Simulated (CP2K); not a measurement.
# C2H6BN (SMILES BCN=C): PM6, part 2 of 2

CP2K 2026.2.

## Step 3: The doublet cation at the same level

Input file molecule.inp:

```
&FORCE_EVAL
 METHOD QUICKSTEP
 &DFT
  CHARGE 1
  MULTIPLICITY 2
  UNRESTRICTED_KOHN_SHAM T
  &QS
   METHOD PM6
   EPS_DEFAULT 1.0E-10
   &SE
    &COULOMB
     CUTOFF [angstrom] 50
     RC_RANGE [angstrom] 0
    &END
    &EXCHANGE
     CUTOFF [angstrom] 50
     RC_RANGE [angstrom] 0
    &END
   &END
  &END
  &POISSON
   PERIODIC NONE
   POISSON_SOLVER ANALYTIC
  &END
  &SCF
   SCF_GUESS ATOMIC
   EPS_SCF 1.0E-06
   MAX_SCF 80
   &DIAGONALIZATION
    ALGORITHM STANDARD
   &END
   &MIXING
    METHOD DIRECT_P_MIXING
    ALPHA 0.4
   &END
  &END
  &PRINT
   &MOMENTS
    PERIODIC F
    REFERENCE COM
    MAX_MOMENT 1
   &END
   &MO ON
    ENERGIES T
    OCCUPATION_NUMBERS T
    NDIGITS 6
    &EACH
     QS_SCF 0
    &END
    ADD_LAST NUMERIC
   &END
   &HIRSHFELD OFF
   &END
  &END
 &END
 &SUBSYS
  &CELL
   ABC 11.7 11.4 10.8
   PERIODIC NONE
  &END
  &COORD
   B      4.652560     6.416345     4.923380
   C      6.223730     6.352205     4.989780
   N      6.743380     5.626325     6.106700
   C      7.346590     4.544005     5.940460
   H      4.165870     6.923055     3.990680
   H      3.995740     5.970615     5.776980
   H      6.635160     5.990105     4.029470
   H      6.569730     7.388405     5.100430
   H      7.704260     4.011595     6.809320
   H      7.542980     4.084395     4.962210
  &END
 &END
 &PRINT
  &FORCES ON
  &END
 &END
&END

&GLOBAL
 PROJECT molecule
 RUN_TYPE ENERGY_FORCE
 PRINT_LEVEL MEDIUM
&END
```

On the command line:

```
$ OMP_NUM_THREADS=1 cp2k.psmp -i molecule.inp > molecule.out 2>&1
```

Output:

```text
CP2K| version string:                                       CP2K version 2026.2
 CP2K| Input file name                                              molecule.inp

 GLOBAL| Basis set file name                                           BASIS_SET
 GLOBAL| Potential file name                                           POTENTIAL
 GLOBAL| Coordinate file name                                      __STD_INPUT__
 GLOBAL| Method name                                                        CP2K
 GLOBAL| Project name                                                   molecule
 GLOBAL| Run type                                                   ENERGY_FORCE
 GLOBAL| FFT library                                                       FFTW3
 GLOBAL| Diagonalization library                                       ScaLAPACK
 GLOBAL| Global print level                                               MEDIUM
 GLOBAL| Total number of message passing processes                             1
 GLOBAL| Number of threads for this process                                    1
 GLOBAL| CPU model name                                                  UNKNOWN

 CELL| Volume [angstrom^3]:                                          1440.504000
 CELL| Vector a [angstrom]:      11.700     0.000     0.000   |a| =    11.700000
 CELL| Vector b [angstrom]:       0.000    11.400     0.000   |b| =    11.400000
 CELL| Vector c [angstrom]:       0.000     0.000    10.800   |c| =    10.800000
 CELL| Angle (b,c), alpha [degree]:                                    90.000000
 CELL| Angle (a,c), beta  [degree]:                                    90.000000
 CELL| Angle (a,b), gamma [degree]:                                    90.000000
 CELL| Numerically orthorhombic:                                             YES
 CELL| Periodicity                                                          NONE

 GENERATE|  Preliminary Number of Bonds generated:                             0
 GENERATE|  Achieved consistency in connectivity generation.

                                   2008 - 2015

 SEMIEMPIRICAL|                             Coulomb Integral cutoff/taper values
 SEMIEMPIRICAL| Cutoff [a.u.]                                             94.486
 SEMIEMPIRICAL| Taper  [a.u.]                                             94.486
 SEMIEMPIRICAL| Range  [a.u.]                                              0.000

 SEMIEMPIRICAL|                            Exchange Integral cutoff/taper values
 SEMIEMPIRICAL| Cutoff [a.u.]                                             94.486
 SEMIEMPIRICAL| Taper  [a.u.]                                             94.486
 SEMIEMPIRICAL| Range  [a.u.]                                              0.000

 ATOMIC KIND INFORMATION

  1. Atomic kind: B                                     Number of atoms:       1

     Orbital Basis Set                                              Boron_STO-6G

       Number of orbital shell sets:                                           2
       Number of orbital shells:                                               2
       Number of primitive Cartesian functions:                               12
       Number of Cartesian basis functions:                                    4
       Number of spherical basis functions:                                    4
       Norm type:                                                              2

     AE Potential information for                                          Boron
       Gaussian exponent of the core charge distribution:               2.974420
       Electronic configuration (s p d ...):                       2   1   0   0

  2. Atomic kind: C                                     Number of atoms:       2

     Orbital Basis Set                                             Carbon_STO-6G

       Number of orbital shell sets:                                           2
       Number of orbital shells:                                               2
       Number of primitive Cartesian functions:                               12
       Number of Cartesian basis functions:                                    4
       Number of spherical basis functions:                                    4
       Norm type:                                                              2

     AE Potential information for                                         Carbon
       Gaussian exponent of the core charge distribution:               3.373250
       Electronic configuration (s p d ...):                       2   2   0   0

  3. Atomic kind: N                                     Number of atoms:       1

     Orbital Basis Set                                           Nitrogen_STO-6G

       Number of orbital shell sets:                                           2
       Number of orbital shells:                                               2
       Number of primitive Cartesian functions:                               12
       Number of Cartesian basis functions:                                    4
       Number of spherical basis functions:                                    4
       Norm type:                                                              2

     AE Potential information for                                       Nitrogen
       Gaussian exponent of the core charge distribution:               3.555556
       Electronic configuration (s p d ...):                       2   3   0   0

  4. Atomic kind: H                                     Number of atoms:       6

     Orbital Basis Set                                           Hydrogen_STO-6G

       Number of orbital shell sets:                                           1
       Number of orbital shells:                                               1
       Number of primitive Cartesian functions:                                6
       Number of Cartesian basis functions:                                    1
       Number of spherical basis functions:                                    1
       Norm type:                                                              2

     AE Potential information for                                       Hydrogen
       Gaussian exponent of the core charge distribution:              12.500000
       Electronic configuration (s p d ...):                       1   0   0   0

 MOLECULE KIND INFORMATION

 All atoms are their own molecule, skipping detailed information

 TOTAL NUMBERS AND MAXIMUM NUMBERS

  Total number of            - Atomic kinds:                                   4
                             - Atoms:                                         10
                             - Shell sets:                                    14
                             - Shells:                                        14
                             - Primitive Cartesian functions:                 84
                             - Cartesian basis functions:                     22
                             - Spherical basis functions:                     22

  Maximum angular momentum of the orbital basis functions:                     1

 MODULE QUICKSTEP: ATOMIC COORDINATES IN ANGSTROM

   Atom Kind Element         X             Y             Z       Z(eff)     Mass
      1    1 B     5      4.652560      6.416345      4.923380   3.0000  10.8110
      2    2 C     6      6.223730      6.352205      4.989780   4.0000  12.0107
      3    3 N     7      6.743380      5.626325      6.106700   5.0000  14.0067
      4    2 C     6      7.346590      4.544005      5.940460   4.0000  12.0107
      5    4 H     1      4.165870      6.923055      3.990680   1.0000   1.0079
      6    4 H     1      3.995740      5.970615      5.776980   1.0000   1.0079
      7    4 H     1      6.635160      5.990105      4.029470   1.0000   1.0079
      8    4 H     1      6.569730      7.388405      5.100430   1.0000   1.0079
      9    4 H     1      7.704260      4.011595      6.809320   1.0000   1.0079
     10    4 H     1      7.542980      4.084395      4.962210   1.0000   1.0079

 SCF PARAMETERS         Density guess:                                    ATOMIC
                        --------------------------------------------------------
                        max_scf:                                              80
                        max_scf_history:                                       0
                        max_diis:                                              4
                        --------------------------------------------------------
                        eps_scf:                                        1.00E-06
                        eps_scf_history:                                0.00E+00
                        eps_diis:                                       1.00E-01
                        eps_eigval:                                     1.00E-05
                        --------------------------------------------------------
                        level_shift [a.u.]:                             0.000000
                        --------------------------------------------------------
                        Mixing method:                           DIRECT_P_MIXING
                        --------------------------------------------------------
                        No outer SCF

 PW_GRID| Information for grid number                                          1
 PW_GRID| Cutoff [a.u.]                                                      1.0
 PW_GRID| spherical cutoff:                                                   NO
 PW_GRID|   Bounds   1             -4       4                Points:           9
 PW_GRID|   Bounds   2             -4       4                Points:           9
 PW_GRID|   Bounds   3             -4       4                Points:           9
 PW_GRID| Volume element (a.u.^3)   13.33         Volume (a.u.^3)      9721.0030
 PW_GRID| Grid span                                                    FULLSPACE

 POISSON| Solver                                                        ANALYTIC
 POISSON| Periodicity                                                       NONE

 Extrapolation method: initial_guess

 Spin 1

 Number of electrons:                                                         11
 Number of occupied orbitals:                                                 11
 Number of molecular orbitals:                                                11

 Spin 2

 Number of electrons:                                                         10
 Number of occupied orbitals:                                                 10
 Number of molecular orbitals:                                                10

 Number of orbital functions:                                                 22
 Number of independent orbital functions:                                     22

 SCF WAVEFUNCTION OPTIMIZATION

  Step     Update method      Time    Convergence         Total energy    Change
  ------------------------------------------------------------------------------
     1 P_Mix/Diag. 0.40E+00    0.0     0.36889367       -13.8558954582 -1.39E+01
     2 P_Mix/Diag. 0.40E+00    0.0     0.22561066       -15.9265895723 -2.07E+00
     3 P_Mix/Diag. 0.40E+00    0.0     0.13715931       -17.4526072007 -1.53E+00
     4 P_Mix/Diag. 0.40E+00    0.0     0.09617441       -18.4770026840 -1.02E+00
     5 DIIS/Diag.  0.65E-02    0.0     0.20736079       -19.1342058509 -6.57E-01
     6 P_Mix/Diag. 0.40E+00    0.0     0.04158873       -20.2128146507 -1.08E+00
     7 DIIS/Diag.  0.36E-02    0.0     0.02572123       -20.2153295594 -2.51E-03
     8 DIIS/Diag.  0.89E-02    0.0     0.00613978       -20.2218914158 -6.56E-03
     9 DIIS/Diag.  0.93E-02    0.0     0.00858858       -20.2206487378  1.24E-03
    10 DIIS/Diag.  0.86E-02    0.0     0.00612498       -20.2225481811 -1.90E-03
    11 DIIS/Diag.  0.90E-02    0.0     0.12774541       -20.2212450587  1.30E-03
    12 P_Mix/Diag. 0.40E+00    0.0     0.00835010       -20.2327852558 -1.15E-02
    13 DIIS/Diag.  0.70E-03    0.0     0.00891296       -20.2330596485 -2.74E-04
    14 DIIS/Diag.  0.12E-02    0.0     0.00573380       -20.2337705778 -7.11E-04
    15 DIIS/Diag.  0.19E-02    0.0     0.00182908       -20.2335604144  2.10E-04
    16 DIIS/Diag.  0.17E-02    0.0     0.00096438       -20.2336395919 -7.92E-05
    17 DIIS/Diag.  0.18E-02    0.0     0.01187917       -20.2335977737  4.18E-05
    18 DIIS/Diag.  0.10E-03    0.0     0.00119691       -20.2338815890 -2.84E-04
    19 DIIS/Diag.  0.68E-04    0.0     0.00022649       -20.2338824029 -8.14E-07
    20 DIIS/Diag.  0.62E-04    0.0     0.00049347       -20.2338825476 -1.45E-07
    21 DIIS/Diag.  0.30E-04    0.0     0.00028895       -20.2338827278 -1.80E-07
    22 DIIS/Diag.  0.11E-04    0.0     0.00012430       -20.2338827734 -4.57E-08
    23 DIIS/Diag.  0.31E-05    0.0     0.00002403       -20.2338827817 -8.28E-09
    24 DIIS/Diag.  0.14E-05    0.0     0.00001349       -20.2338827824 -7.05E-10
    25 DIIS/Diag.  0.86E-06    0.0     0.00000374       -20.2338827827 -3.05E-10
    26 DIIS/Diag.  0.74E-06    0.0     0.00000149       -20.2338827828 -4.29E-11
    27 DIIS/Diag.  0.64E-06    0.0     0.00000303       -20.2338827828 -1.31E-11
    28 DIIS/Diag.  0.42E-06    0.0     0.00000101       -20.2338827828 -1.97E-11
    29 DIIS/Diag.  0.35E-06    0.0     0.00000237       -20.2338827828 -4.38E-12
    30 DIIS/Diag.  0.18E-06    0.0     0.00000081       -20.2338827828 -7.43E-12

  *** SCF run converged in    30 steps ***

  Core-core repulsion energy [eV]:                           1309.09993726448238
  Core Hamiltonian energy [eV]:                              -842.84074959804718
  Two-electron integral energy [eV]:                        -2033.70227795671053
  Electronic energy [eV]:                                   -1859.69188857640233

  Total energy [eV]:                                         -550.59195131191996

  Atomic reference energy [eV]:                               561.53480902298270
  Heat of formation [kcal/mol]:                               252.34831365713572

 MO| ALPHA EIGENVALUES AND OCCUPATION NUMBERS
 MO|
 MO|  Index      Eigenvalue [a.u.]        Eigenvalue [eV]             Occupation
 MO|      1              -1.449964             -39.455532               1.000000
 MO|      2              -1.180214             -32.115262               1.000000
 MO|      3              -1.014829             -27.614912               1.000000
 MO|      4              -0.880049             -23.947342               1.000000
 MO|      5              -0.847778             -23.069222               1.000000
 MO|      6              -0.831873             -22.636428               1.000000
 MO|      7              -0.752455             -20.475337               1.000000
 MO|      8              -0.708883             -19.289684               1.000000
 MO|      9              -0.683358             -18.595128               1.000000
 MO|     10              -0.622173             -16.930196               1.000000
 MO|     11              -0.590251             -16.061547               1.000000
 MO| Sum:                                                              11.000000
 MO| E(Fermi):           -0.590251 a.u.        -16.061547 eV

 MO| BETA EIGENVALUES AND OCCUPATION NUMBERS
 MO|
 MO|  Index      Eigenvalue [a.u.]        Eigenvalue [eV]             Occupation
 MO|      1              -1.402491             -38.163723               1.000000
 MO|      2              -1.168887             -31.807022               1.000000
 MO|      3              -0.975485             -26.544293               1.000000
 MO|      4              -0.850884             -23.153736               1.000000
 MO|      5              -0.816993             -22.231516               1.000000
 MO|      6              -0.812469             -22.108414               1.000000
 MO|      7              -0.736377             -20.037848               1.000000
 MO|      8              -0.696408             -18.950219               1.000000
 MO|      9              -0.620789             -16.892530               1.000000
 MO|     10              -0.590069             -16.056584               1.000000
 MO| Sum:                                                              10.000000
 MO| E(Fermi):           -0.590069 a.u.        -16.056584 eV

 POPULATION ANALYSIS

 # Atom  Element  Kind  Atomic population (alpha,beta)   Net charge  Spin moment
      1     B        1           1.387592     1.378042     0.234367     0.009550
      2     C        2           2.256545     2.240780    -0.497325     0.015765
      4     C        2           1.953426     2.241453    -0.194879    -0.288026
      3     N        3           2.868667     1.804485     0.326848     1.064182
      5     H        4           0.472914     0.470192     0.056894     0.002722
      6     H        4           0.479592     0.475850     0.044558     0.003742
      7     H        4           0.401893     0.346932     0.251175     0.054961
      8     H        4           0.382612     0.372109     0.245279     0.010503
      9     H        4           0.388936     0.354615     0.256450     0.034321
     10     H        4           0.407823     0.315543     0.276634     0.092280
 # Total charge and spin        11.000000    10.000000     1.000000

 SE_DIPOLE| Dipole type                                             non-periodic
 SE_DIPOLE| Moment [a.u.]          -0.82563448       0.50290387       0.06241539
 SE_DIPOLE| Moment [Debye]         -2.09855332       1.27825401       0.15864409
 SE_DIPOLE| Derivative [a.u.]       0.00000000       0.00000000       0.00000000

 ENERGY| Total FORCE_EVAL ( QS ) energy [hartree]            -20.233882782822974

 FORCES| Atomic forces [hartree/bohr]
 FORCES|   Atom     x               y               z               |f|
 FORCES|      1 -1.76990154E-02  1.63025694E-03 -3.01818217E-03   1.80283751E-02
 FORCES|      2 -2.69727724E-03  1.75950193E-02  3.70094982E-02   4.10677850E-02
 FORCES|      3 -9.02049081E-03  1.93721241E-04 -6.31113577E-02   6.37530411E-02
 FORCES|      4  8.14169966E-03 -1.08697370E-02  3.97347225E-02   4.19915066E-02
 FORCES|      5  1.05329317E-03  4.71876625E-03 -8.96938270E-03   1.01895048E-02
 FORCES|      6 -6.64144447E-04 -4.97258206E-03  9.54106537E-03   1.07795913E-02
 FORCES|      7  3.04323326E-03 -1.22102273E-03 -9.37798965E-03   9.93472974E-03
 FORCES|      8  1.20049325E-03  2.12278065E-02 -6.64920743E-03   2.22771836E-02
 FORCES|      9  1.17731965E-02 -1.93336278E-02  1.09914245E-02   2.51636391E-02
 FORCES|     10  4.86901209E-03 -8.96860056E-03 -6.15059096E-03   1.19152358E-02
 FORCES| Sum    -8.32667268E-17  3.33066907E-16  1.04083409E-16
 FORCES| Total atomic force                                       3.58748197E-16

 MEMORY| Estimated peak process memory [MiB]                                 138

 -------------------------------------------------------------------------------
 ----                             MULTIGRID INFO                            ----
 -------------------------------------------------------------------------------
 total grid count     :          1806              cutoff [a.u.]            1.00

 -------------------------------------------------------------------------------
 -                                                                             -
 -                                T I M I N G                                  -
 -                                                                             -
 -------------------------------------------------------------------------------
 SUBROUTINE                       CALLS  ASD         SELF TIME        TOTAL TIME
                                MAXIMUM       AVERAGE  MAXIMUM  AVERAGE  MAXIMUM
 CP2K                                 1  1.0    0.002    0.002    0.059    0.059
 qs_forces                            1  2.0    0.000    0.000    0.053    0.053
 qs_energies                          1  3.0    0.000    0.000    0.051    0.051
 scf_env_do_scf                       1  4.0    0.000    0.000    0.050    0.050
 scf_env_do_scf_inner_loop           30  5.0    0.001    0.001    0.050    0.050
 qs_scf_new_mos                      30  6.0    0.000    0.000    0.034    0.034
 calculate_dm_sparse                 60  7.0    0.000    0.000    0.018    0.018
 cp_dbcsr_plus_fm_fm_t               60  8.0    0.000    0.000    0.018    0.018
 dbcsr_multiply_generic              60  9.0    0.001    0.001    0.015    0.015
 rebuild_ks_matrix                   31  6.9    0.000    0.000    0.013    0.013
 build_se_fock_matrix                31  7.9    0.000    0.000    0.013    0.013
 qs_ks_update_qs_env                 30  6.0    0.000    0.000    0.013    0.013
 build_fock_matrix_coulomb           31  8.9    0.003    0.003    0.010    0.010
 make_m2s                           120 10.0    0.000    0.000    0.006    0.006
 qs_diis_b_step                      29  7.0    0.000    0.000    0.005    0.005
 -------------------------------------------------------------------------------

 -------------------------------------------------------------------------------
```

Wall time 0.26 s (1 thread of Arm Neoverse V2, shared host).

## Step 4: What came out

What follows sums up all 2 parts.

At PM6:

| quantity | value |
| --- | --- |
| singlet C2H6BN: total energy | -20.56388 Eh |
| singlet C2H6BN: dipole moment | 2.01 D |
| singlet C2H6BN: heat of formation at this unrelaxed shape | 45.3 kcal/mol |
| singlet C2H6BN: largest force on an atom | 3.122 eV/Å |
| doublet cation: total energy | -20.23388 Eh |
| doublet cation: HOMO energy (highest over α and β) | -16.06 eV |
| doublet cation: heat of formation at this unrelaxed shape | 252.3 kcal/mol |
| doublet cation: largest force on an atom | 3.278 eV/Å |
| vertical ionisation energy (to the doublet cation) | 8.980 eV |

Removing an electron at fixed nuclei costs 8.98 eV (866 kJ/mol). The largest force (singlet C2H6BN) is 3.12 eV/Å: the shape isn't a stationary point for this species at this level.
